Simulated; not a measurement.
# Cu5F (element-swapped structure): how the settings move a single-point run

Question: which choices in the input matter for Cu5F (element-swapped structure)?

Computed with an electronic-structure code (reference: DFT r2SCAN, plane waves, PAW, scalar-relativistic, no spin polarisation, unless a step's input says otherwise).

**1. The structure to begin with**

Symmetry: P6/mmm, No. 191, hexagonal system. Conventional cell: a = 4.670 Å, b = 4.670 Å, c = 3.804 Å, α = 90.00°, β = 90.00°, γ = 120.00°. Cu (site symmetry -6m2) has 9 Cu at 2.33 to 2.70 Å and 3 F at 2.70 Å as nearest neighbours. Cu (site symmetry mmm) is surrounded by 8 Cu at 2.33 Å and 4 F at 3.01 Å. F (site symmetry 6/mmm) is surrounded by 18 Cu at 2.70 to 3.01 Å.

Structure file:

```
CELL_PARAMETERS angstrom
2.33477 4.04394 0.00000
-2.33477 4.04394 0.00000
0.00000 0.00000 3.80351
ATOMIC_POSITIONS crystal
Cu 0.33330 0.33340 0.00000
Cu 0.66660 0.66670 0.00000
Cu 0.50000 0.50000 0.50000
Cu 0.50000 0.00000 0.50000
Cu 0.00000 0.50000 0.50000
F 0.00000 0.00000 0.00000
```

**2. Baseline**

The input, input.yaml:

```yaml
crystal:
  lattice:
    - [2.334772, 4.04394, 0.0]
    - [-2.334772, 4.04394, 0.0]
    - [0.0, 0.0, 3.803508]
  atoms:
    - { symbol: Cu, position: [0.3333, 0.3334, 0.0] }
    - { symbol: Cu, position: [0.6666, 0.6667, 0.0] }
    - { symbol: Cu, position: [0.5, 0.5, 0.5] }
    - { symbol: Cu, position: [0.5, 0.0, 0.5] }
    - { symbol: Cu, position: [0.0, 0.5, 0.5] }
    - { symbol: F, position: [0.0, 0.0, 0.0] }
  symmetry: { tolerance: 0.0003 }
kpoints:
  mp_grid: { grid: [5, 5, 5], shift: [0, 0, 0] }
magnetization:
  spin_polarized: false
scf:
  occupations: { method: fermi_dirac }
hamiltonian:
  pseudopotentials: { kind: paw }
  xc: r2scan
basis:
  ecutwfc: 500
output:
  forces: true
  stress: true
  eigenvalues: true
```

The run is started by

```sh
> dft run input.yaml --threads 1 --pin off --max-ram 2560MiB --backend cpu --events-out ev --progress --plain --runs-dir out
```

The log of the run, cut to the lines that bear on the results:

```text
Warning: the atoms were moved onto the symmetric positions of the space group found under crystal.symmetry.tolerance 3.0e-4 (fractional; no operation is sought that the atoms, as they stand in a round, miss by more than twice it, and no atom is moved by as much as it), and the run uses [...]
Warning: RAYON_NUM_THREADS=1 ignored (pool sized by the plan → 1); use --threads N
[...]
Pseudopotentials: kind: paw
Pseudopotential: Cu, paw, valence charge 19, recommended cutoff 500 eV (meta_gga), Cu.paw
Pseudopotential: F, paw, valence charge 7, recommended cutoff 500 eV (meta_gga), F.paw
Functional definition: r2SCAN
[...]
Crystal: 6 atoms, lattice volume = 71.823 Å³
Basis set: ecut = 500 eV, 1843 PW (Γ), exchange–correlation on 144×144×120 points (64 copies of the dense FFT grid, shifted against one another)
[...]
SCF converged after 9 iterations
Free energy (F): -33962.463093 eV
[...]
E sigma→0 (E₀):  -33962.439768 eV
Entropy (-TS):   -0.046651 eV (-7.775 meV/atom)
Fermi energy:    13.193757 eV
[...]
--- Forces (eV/Å), atoms counted from 1 ---
  atom   1  Cu     0.00000000    -0.00000000     0.00000000
  atom   2  Cu    -0.00000000     0.00000000    -0.00000000
  atom   3  Cu     0.00000000     0.00000000     0.00000000
  atom   4  Cu     0.00000000     0.00000000    -0.00000000
  atom   5  Cu     0.00000000     0.00000000     0.00000000
  atom   6  F      0.00000000     0.00000000     0.00000000
[...]
--- Stress (GPa, compression-positive) ---
       10.664226       0.000000       0.000000
        0.000000      10.664226      -0.000000
        0.000000      -0.000000      22.646430
  P = ⅓ Tr σ = 14.6583 GPa (146.583 kbar)
--- Band table (eV; the first three rows and the last of 15) ---
[...]
```

It took 5.6 s on 1 thread of Intel Xeon 6975P-C (Granite Rapids), shared host; peak memory 0.6 GiB.

**3. Changing settings: pseudopotentials.source jth**

input.yaml: that of step 2 with these lines changed.

```diff
@@ -20,3 +20,3 @@
 hamiltonian:
-  pseudopotentials: { kind: paw }
+  pseudopotentials: { kind: paw, source: jth }
   xc: r2scan
```

The run is started by

```sh
> dft run input.yaml --threads 1 --pin off --max-ram 2560MiB --backend cpu --events-out ev --progress --plain --runs-dir out
```

The log of the run, cut to the lines that bear on the results:

```text
Warning: the atoms were moved onto the symmetric positions of the space group found under crystal.symmetry.tolerance 3.0e-4 (fractional; no operation is sought that the atoms, as they stand in a round, miss by more than twice it, and no atom is moved by as much as it), and the run uses [...]
Warning: basis.ecutwfc = 500 eV is below the records' recommended 1500 eV, and the density's cutoff is lower with it unless basis.ecutrho_ratio is high enough to keep the records' density cutoff: compare with a run at a higher cutoff
Warning: <dir> the checks of this Cu dataset prove no rule for summing its radial tables, as where they were carried onto another mesh than they were made on, and Gregory's rule is taken, under which a leading mesh point left out moves its sums only by what lay on the interval it spanned. [...]
Warning: <dir> the checks of this F dataset prove no rule for summing its radial tables, as where they were carried onto another mesh than they were made on, and Gregory's rule is taken, under which a leading mesh point left out moves its sums only by what lay on the interval it spanned. [...]
Warning: RAYON_NUM_THREADS=1 ignored (pool sized by the plan → 1); use --threads N
[...]
SCF iter  12: F=-33958.109291 eV  HF=-33958.109291 eV  |F-HF|=2.85e-8  |Δ(HF+E_count)|=   3.02e-7  Δρ=5.88e-6  dr2=2.73e-8  dr2_τ=1.01e-9  ethr=9.80e-11  ⟨swp⟩=8.1  Hψ=4305  notcnv=0
[...]
SCF converged after 12 iterations
Free energy (F): -33958.109291 eV
[...]
E sigma→0 (E₀):  -33958.085905 eV
Entropy (-TS):   -0.046772 eV (-7.795 meV/atom)
Fermi energy:    15.729421 eV
[...]
--- Forces (eV/Å), atoms counted from 1 ---
  atom   1  Cu     0.00000000    -0.00000000     0.00000000
  atom   2  Cu     0.00000000     0.00000000    -0.00000000
  atom   3  Cu     0.00000000     0.00000000     0.00000000
  atom   4  Cu     0.00000000     0.00000000    -0.00000000
  atom   5  Cu    -0.00000000     0.00000000     0.00000000
  atom   6  F      0.00000000     0.00000000     0.00000000
[...]
--- Stress (GPa, compression-positive) ---
       11.211973       0.000000       0.000000
        0.000000      11.211973      -0.000000
        0.000000      -0.000000      23.429653
  P = ⅓ Tr σ = 15.2845 GPa (152.845 kbar)
--- Band table (eV; the first three rows and the last of 15) ---
[...]
```

Run time: 6.4 s. Hardware: 1 thread of Intel Xeon 6975P-C (Granite Rapids), shared host; peak memory 0.56 GiB.

After a change of potentials the difference of the totals has no physical meaning; the pressure goes from 14.7 to 15.3 GPa. The cutoff is far under what these potentials recommend, so these values carry a basis error that can be large.

[end of part 1 of 3]
